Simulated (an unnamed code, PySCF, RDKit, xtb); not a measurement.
**C3HCaF: from the formula to a structure**

Task: start from the formula C3HCaF, draw up candidate structures, narrow them down in stages, and characterise the one that lies lowest at 298.15 K.

Plan: many cheap relaxations first (GFN2-xTB), then density-functional screening, relaxation at r2SCAN-D4/def2-SVP, vibrations and a final energy. The numbers are computed, not measured.

7 further runs of the same task are left out: 7 set aside as unsound or not needed.

### 1 Drawing up candidates

All bonding patterns within simple valence rules are listed by program: one Lewis structure each, at most two rings and one unusual centre or charged pair. O–O, O–halogen and N–halogen bonds and N–N–N chains are not drawn. That gives 35 candidates.

c072 F[C][C]1=[CH][Ca]1 (triplet); c107 [C]=C=[CH][Ca][F] (triplet); c119 F[C@]12[C][C@@H]1[Ca]2; c125 F/C=[C]1/[C][Ca]1 (triplet); c190 F/C=[C]1/[C][Ca]1; c207 F[C]C#[C][CaH] (triplet); c375 F[C]1=[C]2[CH+][Ca-]12; c394 F[C@@]12[C][C@@H]1[Ca]2; c411 F/C=[C]1\[C][Ca]1; c418 [C]=C=[CH][Ca][F]; c424 FC1=[C]2[Ca][C@H]12; c427 [CH][C]1=[C](F)[Ca]1; c442 [CH][Ca][C]#CF (triplet); c461 [C]=[C]1[Ca][C@@H]1F (triplet); c492 [CH]C#[C][Ca][F]; c524 FC1=[CH][Ca][C]1; c547 F[C][C]1=[CH][Ca]1; c548 F[C@]12C=[C]1[Ca]2; c555 [CH]C#[C][Ca][F] (triplet); c593 FC1=[CH][Ca][C]1 (triplet); c626 F[C]C#[C][CaH]; c647 [CH][Ca][C]#CF; c684 F/C=[C]1\[C][Ca]1 (triplet); c717 F[C@@H]1[C]2=[C+][Ca-]21; c745 [F][Ca-]1[c]2c[c+]21; c784 [C]=C=[C](F)[CaH] (triplet); c791 C#[C][Ca][C]F; c830 F[C@]12[C][C@@H]1[Ca]2 (triplet); c847 C#[C][Ca][C]F (triplet); c856 [C]=[C]1[Ca][C@@H]1F; c866 [C]=C=[C](F)[CaH]; c870 F[C]1=C[C][Ca]1 (triplet); c897 F[C@@]12[C][C@@H]1[Ca]2 (triplet); c923 [CH][C]1=[C](F)[Ca]1 (triplet); c926 F[C]1=C[C][Ca]1.

Candidates are built by distance geometry, with a force field where one applies, in up to four conformers (letters a to d). 6 starts with atoms placed at random are added, to find patterns that the rules miss.

### 2 Cheap relaxation of all starts

All 58 starts are relaxed the same way. One of them, c684b (enumerated, embedded by distance geometry and UFF), in full:

File start.xyz:

```xyz
6
c684b
C      1.417079    -1.814407    -0.399913
C      0.612915    -1.881413     0.555057
C      0.020932    -0.925046     1.707853
Ca    -1.004804    -2.657587     2.249343
F      2.127264    -0.797655    -0.778229
H      1.636748    -2.774142    -1.137146
```

The run is started by

```
xtb start.xyz --gfn 2 --opt --uhf 2
```

What it wrote, cut to the lines that bear on the results:

```text
* xtb version 6.7.1
[...]
          :  # basis functions                  27          :
[...]
          :  # electrons                        22          :
[...]
          :  Hamiltonian                  GFN2-xTB          :
[...]
          :  net charge                          0          :
          :  unpaired electrons                  2          :
[...]
   *** convergence criteria satisfied after 35 iterations ***
[...]
   *** GEOMETRY OPTIMIZATION CONVERGED AFTER 19 ITERATIONS ***
[...]
   *** convergence criteria satisfied after 3 iterations ***
[...]
         ::                     SUMMARY                     ::
         :::::::::::::::::::::::::::::::::::::::::::::::::::::
         :: total energy             -11.934887393532 Eh    ::
         :: gradient norm              0.000535327227 Eh/a0 ::
         :: HOMO-LUMO gap              3.537400889571 eV    ::
         ::.................................................::
         :: SCC energy               -12.089454970433 Eh    ::
         :: -> isotropic ES            0.037552432777 Eh    ::
         :: -> anisotropic ES          0.004124063512 Eh    ::
         :: -> anisotropic XC          0.004798525688 Eh    ::
         :: -> dispersion             -0.003987444467 Eh    ::
         :: repulsion energy           0.154567576901 Eh    ::
         :: add. restraining           0.000000000000 Eh    ::
         :: total charge               0.000000000000 e     ::
         :::::::::::::::::::::::::::::::::::::::::::::::::::::
[...]
        12        1.0000           -0.2776975              -7.5565 (HOMO)
        13                         -0.1477004              -4.0191 (LUMO)
[...]
          | TOTAL ENERGY              -11.934887393532 Eh   |
          | GRADIENT NORM               0.000535327227 Eh/α |
          | HOMO-LUMO GAP               3.537400889571 eV   |
           -------------------------------------------------
[...]
```

### 3 The minima found

53 of the 58 relaxations converged; 20 ended on a minimum already found. 33 distinct structures remain, the lowest 22 here:

| label | start | SMILES after | spin | energy (kcal/mol) | note |
| --- | --- | --- | --- | --- | --- |
| c375a | drawn and random | [F][Ca]1[C]2[CH][C]21 ‡ | singlet | 0.0 | bonds changed |
| c387 | random | [F][Ca][C]1[C][CH]1 ‡ | singlet | 3.2 |  |
| c424a | drawn | [F][Ca][C]1[C][CH]1 ‡ | singlet | 3.3 | bonds changed |
| c134 | random and drawn | [CH][C]1[C][Ca]1[F] ‡ | singlet | 15.1 |  |
| c190a | drawn | [F][CH][C]1[C][Ca]1 ‡ | singlet | 19.0 |  |
| c427a | drawn | [CH][C]1[C]2[F][Ca]12 ‡ | singlet | 21.1 | bonds changed |
| c555a | drawn | [CH][C][C][Ca][F] ‡ | triplet | 21.8 |  |
| c724 | random | [C][C][CH][Ca][F] ‡ | singlet | 22.5 |  |
| c717a | drawn | [C][C][CH][Ca][F] ‡ | singlet | 22.5 | bonds changed |
| c461b | drawn | [F][CH][C]1[C][Ca]1 ‡ | triplet | 34.3 | bonds changed |
| c547b | drawn | [F][C][C]1[CH][Ca]1 ‡ | singlet | 34.4 |  |
| c547a | drawn | [C]1[C][F][Ca][CH]1 ‡ | singlet | 35.2 | bonds changed |
| c866a | drawn | [F][C]1[CH][C][Ca]1 ‡ | singlet | 38.2 | bonds changed |
| c626a | drawn | [C]1[C]2[C]3[F][CaH]123 ‡ | singlet | 38.2 | bonds changed |
| c856a | drawn | [C][C]1[CH]2[F][Ca]12 ‡ | singlet | 40.5 | bonds changed |
| c784b | drawn | [CH][C][C]1[F][Ca]1 ‡ | triplet | 42.0 | bonds changed |
| c548a | drawn | F[C@]12C=[C]1[Ca]2 | singlet | 42.7 |  |
| c107b | drawn | [F][CH][C][C][Ca] ‡ | triplet | 42.8 | bonds changed |
| c072b | drawn | [CH][C]1[C]2[F][Ca]12 ‡ | triplet | 43.8 | bonds changed |
| c524a | drawn | [F][C]12[CH][C]1[Ca]2 ‡ | singlet | 44.3 | bonds changed |
| c923a | drawn | [F][C]1[C]2[CH][Ca]12 ‡ | triplet | 44.9 | bonds changed |
| c923b | drawn | [CH][C]1[Ca][C]1[F] ‡ | triplet | 45.0 |  |

‡ marks the bonded skeleton alone, with all bonds drawn single: no Lewis structure was assigned that passes a check against the bond lengths.

GFN2-xTB has no spin polarisation, so it can't rank spin states and is rough for open shells.

### 4 Screening with a density functional

A choice of the minima (the low ones first, few conformers of a pattern, up to a cap) and the lowest that fell apart get a single point at r2SCAN-D4/def2-SVP on the tight-binding geometry, and one at HF/STO-3G for comparison. The lowest singlets are also tried as triplets at the same geometry (label ending in t). The first, c375a:

File input.yaml:

```yaml
crystal:
  periodic: [false, false, false]
  atoms:
    - symbol: C
      position_ang: [1.031894, -1.069725, -1.144043]
    - symbol: C
      position_ang: [0.150963, -1.444294, -0.036524]
    - symbol: C
      position_ang: [0.279047, -0.148187, -0.463544]
    - symbol: Ca
      position_ang: [0.523531, -3.220417, -1.308396]
    - symbol: F
      position_ang: [-0.843900, -3.575074, -2.525712]
    - symbol: H
      position_ang: [0.027363, 0.877534, -0.314999]
basis:
  gaussian:
    orbitals: def2-SVP
hamiltonian:
  xc: r2scan
  dispersion: d4
scf:
  lower_state_search: "off"
```

The run is started by

```
dft run input.yaml --threads 1 --pin off --max-ram 2610MiB --events-out events.jsonl --progress --plain --runs-dir runs
```

What it wrote, cut to the lines that bear on the results:

```text
Warning: RAYON_NUM_THREADS=1 ignored (pool sized by the plan → 1); use --threads N
Functional definition: r2SCAN
  name "r2SCAN"
[...]
964 factors; their error is unknown
[...]
mean field -24269.58490058 eV, -891.8907945808 hartree, gradient 9.1e-6 eV, S^2 0.000000; 0 other end points of the search recorded, 0 dependent functions left out
reference -24269.58493459 eV, -891.8907958306 hartree; 24, 24 occupied and 61, 61 virtual orbitals, 964 factors
Total energy: -24269.61448287 eV, -891.8918817101 hartree
Checks for a lower state left out: stability, starts, cluster_reference, orbital_swaps, neighbouring_geometries, increment
```

It took 1.5 s on 1 thread of Intel Xeon 6975P-C (Granite Rapids), shared host.

Relative energies in kcal/mol, each column from its lowest structure that stays in one piece:

| label | SMILES | spin | GFN2-xTB | HF/STO-3G | r2SCAN-D4/def2-SVP |
| --- | --- | --- | --- | --- | --- |
| c375a | [F][Ca]1[C]2[CH][C]21 ‡ | singlet | 0.0 | 114.3 | 0.0 |
| c555a | [CH][C][C][Ca][F] ‡ | triplet | 21.8 | 90.4 | 13.9 |
| c424a | [F][Ca][C]1[C][CH]1 ‡ | singlet | 3.3 | 120.3 | 16.1 |
| c387 | [F][Ca][C]1[C][CH]1 ‡ | singlet | 3.2 | 119.6 | 17.1 |
| c717a | [C][C][CH][Ca][F] ‡ | singlet | 22.5 | 143.9 | 33.3 |
| c724 | [C][C][CH][Ca][F] ‡ | singlet | 22.5 | 143.5 | 33.4 |
| c134 | [CH][C]1[C][Ca]1[F] ‡ | singlet | 15.1 | 156.4 | 42.3 |
| c107b | [F][CH][C][C][Ca] ‡ | triplet | 42.8 | 0.0 | 45.6 |
| c461b | [F][CH][C]1[C][Ca]1 ‡ | triplet | 34.3 | 8.7 | 48.7 |
| c784b | [CH][C][C]1[F][Ca]1 ‡ | triplet | 42.0 | 13.4 | 51.6 |
| c923b | [CH][C]1[Ca][C]1[F] ‡ | triplet | 45.0 | 18.1 | 53.6 |
| c923a | [F][C]1[C]2[CH][Ca]12 ‡ | triplet | 44.9 | 21.6 | 54.0 |
| c190a | [F][CH][C]1[C][Ca]1 ‡ | singlet | 19.0 | 60.4 | 61.3 |
| c870b | [F][Ca]1[C]2[CH][C]21 ‡ | triplet | 46.2 | 152.1 | 64.1 |
| c072b | [CH][C]1[C]2[F][Ca]12 ‡ | triplet | 43.8 | 37.3 | 66.6 |
| c424at | [F][Ca][C]1[C][CH]1 ‡ | triplet | – | – | 77.0 |
| c427a | [CH][C]1[C]2[F][Ca]12 ‡ | singlet | 21.1 | 76.1 | 78.7 |
| c830a | [Ca].[F][C]1[C][CH]1 ‡ | triplet | 141.0 | 59.4 | 140.2 |

‡ marks the bonded skeleton alone, with all bonds drawn single: no Lewis structure was assigned that passes a check against the bond lengths.

### 5 Refinement at r2SCAN-D4/def2-SVP

4 candidates are relaxed at r2SCAN-D4/def2-SVP (chosen among the lowest in one piece, with other spins of them). The first, c375a:

File input.yaml:

```yaml
crystal:
  periodic: [false, false, false]
  atoms:
    - {symbol: C, position_ang: [1.031894, -1.069725, -1.144043]}
    - {symbol: C, position_ang: [0.150963, -1.444294, -0.036524]}
    - {symbol: C, position_ang: [0.279047, -0.148187, -0.463544]}
    - {symbol: Ca, position_ang: [0.523531, -3.220417, -1.308396]}
    - {symbol: F, position_ang: [-0.843900, -3.575074, -2.525712]}
    - {symbol: H, position_ang: [0.027363, 0.877534, -0.314999]}
basis:
  gaussian:
    orbitals: def2-SVP
scf:
  lower_state_search: "off"
hamiltonian:
  xc: {name: r2SCAN}
  dispersion: d4
relax:
  f_tol: 0.003
```

The run is started by

```
dft run input.yaml --threads 1 --pin off --max-ram 2610MiB --events-out events.jsonl --progress --plain --runs-dir runs
```

What it wrote, cut to the lines that bear on the results:

```text
Warning: RAYON_NUM_THREADS=1 ignored (pool sized by the plan → 1); use --threads N
[...]
[... 2 set-up lines as earlier in the session ...]
[...]
964 factors; their error is unknown
[...]
mean field -24269.58489927 eV, -891.8907945326 hartree, gradient 8.7e-6 eV, S^2 0.000000; 0 other end points of the search recorded, 0 dependent functions left out
[...]
reference -24269.58493328 eV, -891.8907957824 hartree; 24, 24 occupied and 61, 61 virtual orbitals, 964 factors
[...]
Atom 2 at     0.419828     0.059755    -0.279879 Å, force     0.000235    -0.000422     0.000045 eV/Å
Atom 3 at     0.163330    -3.124475    -1.565969 Å, force     0.000058    -0.000279    -0.000061 eV/Å
Atom 4 at    -0.589113    -4.578632    -2.661179 Å, force    -0.000024     0.000022    -0.000007 eV/Å
Atom 5 at     0.505768     1.069905     0.131758 Å, force    -0.000119    -0.000141    -0.000147 eV/Å
Dipole moment:     0.437866     0.126465     0.392965 e Å
Checks for a lower state left out: stability, starts, cluster_reference, orbital_swaps, neighbouring_geometries, increment
```

Wall time 21 s (1 thread of Intel Xeon 6975P-C (Granite Rapids), shared host).

Energy change by step (eV): 0.0000, -0.3469, -0.4046, -0.4495, -0.4822, -0.4996, -0.3276, -0.5085, -0.5089, -0.5089, -0.5090, -0.5090.

After the run. Bond lengths: C1–C2 1.483 Å, C1–C3 1.368 Å, C2–C3 1.368 Å, C1–Ca4 2.411 Å, C2–Ca4 2.411 Å, Ca4–F5 1.970 Å, C3–H6 1.094 Å. Some angles: C1–C2–C3 57.2°, C1–C2–Ca4 72.1°, C3–C2–Ca4 129.3°, C2–C1–C3 57.2°, C2–C1–Ca4 72.1°, C3–C1–Ca4 129.3°, C1–C3–C2 65.7°, C1–Ca4–C2 35.8°, C1–Ca4–F5 150.9°, C2–Ca4–F5 151.0°.

### 6 After refinement

| label | spin | r2SCAN-D4/def2-SVP (kcal/mol) | r2SCAN-D4/def2-SVP, relaxed (kcal/mol) | time | note |
| --- | --- | --- | --- | --- | --- |
| c375a | singlet | 0.0 | 0.0 | 21 s |  |
| c387 | singlet | 17.1 | 0.0 | 29 s | same minimum as c375a |
| c424a | singlet | 16.1 | 0.0 | 24 s | same minimum as c375a |
| c555a | triplet | 13.9 | 12.8 | 86 s |  |

c375a: Bond lengths: C1–C2 1.483 Å, C1–C3 1.368 Å, C2–C3 1.368 Å, C1–Ca4 2.411 Å, C2–Ca4 2.411 Å, Ca4–F5 1.970 Å, C3–H6 1.094 Å. Some angles: C1–C2–C3 57.2°, C1–C2–Ca4 72.1°, C3–C2–Ca4 129.3°, C2–C1–C3 57.2°, C2–C1–Ca4 72.1°, C3–C1–Ca4 129.3°, C1–C3–C2 65.7°, C1–Ca4–C2 35.8°, C1–Ca4–F5 150.9°, C2–Ca4–F5 151.0°.

c387: Bond lengths: C1–C2 1.368 Å, C1–C3 1.368 Å, C2–C3 1.483 Å, C2–Ca4 2.411 Å, C3–Ca4 2.411 Å, Ca4–F5 1.970 Å, C1–H6 1.094 Å. Some angles: C1–C2–C3 57.2°, C1–C2–Ca4 129.3°, C3–C2–Ca4 72.1°, C2–C1–C3 65.7°, C1–C3–C2 57.2°, C1–C3–Ca4 129.2°, C2–C3–Ca4 72.1°, C2–Ca4–C3 35.8°, C2–Ca4–F5 150.9°, C3–Ca4–F5 151.0°.

c424a: Bond lengths: C1–C2 1.483 Å, C1–C3 1.368 Å, C2–C3 1.368 Å, C1–Ca4 2.411 Å, C2–Ca4 2.411 Å, Ca4–F5 1.970 Å, C3–H6 1.094 Å. Some angles: C1–C2–C3 57.2°, C1–C2–Ca4 72.1°, C3–C2–Ca4 129.3°, C2–C1–C3 57.2°, C2–C1–Ca4 72.1°, C3–C1–Ca4 129.3°, C1–C3–C2 65.7°, C1–Ca4–C2 35.8°, C1–Ca4–F5 150.8°, C2–Ca4–F5 150.8°.

c555a: Bond lengths: C1–C2 1.275 Å, C2–C3 1.315 Å, C3–Ca4 2.340 Å, Ca4–F5 1.967 Å, C1–H6 1.074 Å. Angles: C1–C2–C3 179.6°, C2–C3–Ca4 179.4°, C3–Ca4–F5 149.9°, C2–C1–H6 178.2°.

### 7 Are they minima? Harmonic frequencies

The lowest few in one piece go on as finalists. Harmonic vibrations at r2SCAN-D4/def2-SVP test each finalist and give the zero-point energy and the thermal terms. The first, c375a:

File input.yaml:

```yaml
crystal:
  periodic: [false, false, false]
  atoms:
    - {symbol: C, position_ang: [0.782087, -0.813222, -1.269001]}
    - {symbol: C, position_ang: [-0.113002, -1.193494, -0.148947]}
    - {symbol: C, position_ang: [0.419828, 0.059755, -0.279879]}
    - {symbol: Ca, position_ang: [0.163330, -3.124475, -1.565969]}
    - {symbol: F, position_ang: [-0.589113, -4.578632, -2.661179]}
    - {symbol: H, position_ang: [0.505768, 1.069905, 0.131758]}
basis:
  gaussian:
    orbitals: def2-SVP
hamiltonian:
  xc: {name: r2SCAN}
  dispersion: d4
scf:
  lower_state_search: off
phonons: {}
```

The run is started by

```
dft run input.yaml --threads 1 --pin off --max-ram 2610MiB --events-out events.jsonl --progress --plain --runs-dir runs
```

What it wrote, cut to the lines that bear on the results:

```text
Warning: RAYON_NUM_THREADS=1 ignored (pool sized by the plan → 1); use --threads N
[... 2 set-up lines as earlier in the session ...]
[...]
964 factors; their error is unknown
[...]
mean field -24270.09639775 eV, -891.9095917553 hartree, gradient 2.8e-6 eV, S^2 0.000000; 0 other end points of the search recorded, 0 dependent functions left out
[...]
reference -24270.09643107 eV, -891.9095929795 hartree; 24, 24 occupied and 61, 61 virtual orbitals, 964 factors
[...]
Atom 4 at    -0.589113    -4.578632    -2.661179 Å, force    -0.000156    -0.000130    -0.000140 eV/Å
Atom 5 at     0.505768     1.069905     0.131758 Å, force    -0.000111    -0.000156    -0.000145 eV/Å
Dipole moment:     0.437865     0.126467     0.392966 e Å
Vibrations: 50.24 86.48 200.30 313.08 356.67 619.05 884.26 964.47 969.91 1364.91 1621.71 3199.28 cm⁻¹, zero-point energy 0.658998 eV
Checks for a lower state left out: stability, starts, cluster_reference, orbital_swaps, neighbouring_geometries, increment
```

It took 56 s on 1 thread of Intel Xeon 6975P-C (Granite Rapids), shared host.

### 8 Zero-point energy and free-energy terms

At 298.15 K and 1 atm, ideal gas, rigid rotor and harmonic oscillator:

| label | SMILES | spin | point group | lowest mode (cm⁻¹) | zero-point (kcal/mol) | G − E (kcal/mol) |
| --- | --- | --- | --- | --- | --- | --- |
| c375a | [F][Ca]1[C]2[CH][C]21 ‡ | singlet | Cs | 50 | 15.2 | -4.1 |
| c555a | [CH][C][C][Ca][F] ‡ | triplet | Cs | 47 | 12.8 | -8.1 |

‡ marks the bonded skeleton alone, with all bonds drawn single: no Lewis structure was assigned that passes a check against the bond lengths.

### 9 The final energy

Each finalist gets a single point at CCSD(T)/def2-SVP.

c375a, CCSD(T)/def2-SVP:

File input.yaml:

```yaml
crystal:
  periodic: [false, false, false]
  atoms:
    - symbol: C
      position_ang: [0.782087, -0.813222, -1.269001]
    - symbol: C
      position_ang: [-0.113002, -1.193494, -0.148947]
    - symbol: C
      position_ang: [0.419828, 0.059755, -0.279879]
    - symbol: Ca
      position_ang: [0.163330, -3.124475, -1.565969]
    - symbol: F
      position_ang: [-0.589113, -4.578632, -2.661179]
    - symbol: H
      position_ang: [0.505768, 1.069905, 0.131758]
basis:
  gaussian: {orbitals: def2-SVP}
correlation: {method: ccsd_t, frozen_orbitals: {Ca: 5, C: 1, F: 1, H: 0}}
```

The run is started by

```
dft run input.yaml --threads 1 --pin off --max-ram 2610MiB --events-out events.jsonl --progress --plain --runs-dir runs
```

What it wrote, cut to the lines that bear on the results:

```text
Warning: RAYON_NUM_THREADS=1 ignored (pool sized by the plan → 1); use --threads N
Functional definition: HF
  name "HF"
[...]
895 factors; integrals over basis functions are off by at most 1.0e-3 eV
[...]
mean field -24220.73457799 eV, -890.0955783376 hartree, gradient 8.6e-7 eV, S^2 0.000000; 0 other end points of the search recorded, 0 dependent functions left out
9 core orbitals not correlated: weight in the atoms' cores, before any rotation towards them, 1.000 or more for the frozen orbitals, at most 0.000 for the correlated occupied ones
reference -24220.73457799 eV, -890.0955783376 hartree; 15, 15 occupied and 61, 61 virtual orbitals, 895 factors
second order -18.21662490 eV of doubles, -0.00000000 eV of singles
cycle   1  -18.36501323 eV  change   -1.5e-1 eV  update   1.1e-1
[...]
cycle  10  -18.91392338 eV  change   -3.0e-5 eV  update   1.9e-5
perturbative correction -0.61458075 eV, -0.0225854259 hartree
Total energy: -24240.26308212 eV, -890.8132376274 hartree
```

Run time: 5.1 s. Hardware: 1 thread of Intel Xeon 6975P-C (Granite Rapids), shared host.

### 10 c375a at MP2/def2-TZVPP

Changes to input.yaml since step 9:

```diff
@@ -16,3 +16,4 @@
 basis:
-  gaussian: {orbitals: def2-SVP}
-correlation: {method: ccsd_t, frozen_orbitals: {Ca: 5, C: 1, F: 1, H: 0}}
+  gaussian: {orbitals: def2-TZVPP}
+magnetization: {spin_polarized: false, initial_magnetization: 0}
+correlation: {method: mp2, frozen_orbitals: {Ca: 5, C: 1, F: 1, H: 0}}
```

The run is started by

```
dft run input.yaml --threads 1 --pin off --max-ram 2610MiB --events-out events.jsonl --progress --plain --runs-dir runs
```

What it wrote, cut to the lines that bear on the results:

```text
Warning: RAYON_NUM_THREADS=1 ignored (pool sized by the plan → 1); use --threads N
[... 2 set-up lines as earlier in the session ...]
[...]
1252 factors; integrals over basis functions are off by at most 9.6e-4 eV
[...]
mean field -24229.95410013 eV, -890.4343895271 hartree, gradient 4.4e-6 eV, S^2 0.000000; 0 other end points of the search recorded, 0 dependent functions left out
9 core orbitals not correlated: weight in the atoms' cores, before any rotation towards them, 1.000 or more for the frozen orbitals, at most 0.000 for the correlated occupied ones
reference -24229.95410013 eV, -890.4343895271 hartree; 15, 15 occupied and 150, 150 virtual orbitals, 1252 factors
second order -24.29678412 eV of doubles, -0.00000000 eV of singles
Total energy: -24254.25088425 eV, -891.3272798746 hartree
```

It took 3.3 s on 1 thread of Intel Xeon 6975P-C (Granite Rapids), shared host.

### 11 c555a at CCSD(T)/def2-SVP

File input.yaml:

```yaml
basis:
  gaussian:
    orbitals: def2-SVP
crystal:
  periodic: [false, false, false]
  atoms:
    - symbol: C
      position_ang: [1.648905, -3.234992, -1.313720]
    - symbol: C
      position_ang: [1.248164, -2.533688, -0.327088]
    - symbol: C
      position_ang: [0.838518, -1.817271, 0.696116]
    - symbol: Ca
      position_ang: [0.101359, -0.526168, 2.503543]
    - symbol: F
      position_ang: [-0.787995, 1.088089, 3.190812]
    - symbol: H
      position_ang: [1.973530, -3.801749, -2.165925]
scf:
  omitted_lower_state_checks: [cluster_reference]
correlation:
  method: ccsd_t
  frozen_orbitals: {Ca: 5, C: 1, F: 1, H: 0}
magnetization:
  spin_polarized: true
  initial_magnetization: 2
```

The run is started by

```
dft run input.yaml --threads 1 --pin off --max-ram 2610MiB --events-out events.jsonl --progress --plain --runs-dir runs
```

What it wrote, cut to the lines that bear on the results:

```text
Warning: RAYON_NUM_THREADS=1 ignored (pool sized by the plan → 1); use --threads N
[... 2 set-up lines as earlier in the session ...]
[...]
892 factors; integrals over basis functions are off by at most 1.2e-3 eV
[...]
mean field -24220.89401622 eV, -890.1014375843 hartree, gradient 2.9e-6 eV, S^2 2.353200; 0 other end points of the search recorded, 0 dependent functions left out
9 core orbitals not correlated: weight in the atoms' cores, before any rotation towards them, 1.000 or more for the frozen orbitals, at most 0.000 for the correlated occupied ones
reference -24220.89401622 eV, -890.1014375843 hartree; 16, 14 occupied and 60, 62 virtual orbitals, 892 factors
second order -16.57328579 eV of doubles, -0.00000000 eV of singles
cycle   1  -17.11177116 eV  change   -5.4e-1 eV  update   1.3e-1
[...]
cycle  13  -17.98861008 eV  change    4.8e-6 eV  update   1.8e-5
perturbative correction -0.53012055 eV, -0.0194815710 hartree
Total energy: -24239.41274685 eV, -890.7819883825 hartree
Checks for a lower state left out: cluster_reference
```

It took 17 s on 1 thread of Intel Xeon 6975P-C (Granite Rapids), shared host; peak memory 0.6 GiB.

The reference is strongly spin-contaminated for c555a (⟨S²⟩ 2.35), so the correlated energies there are unreliable.

(Continued in part 2 of 2.)
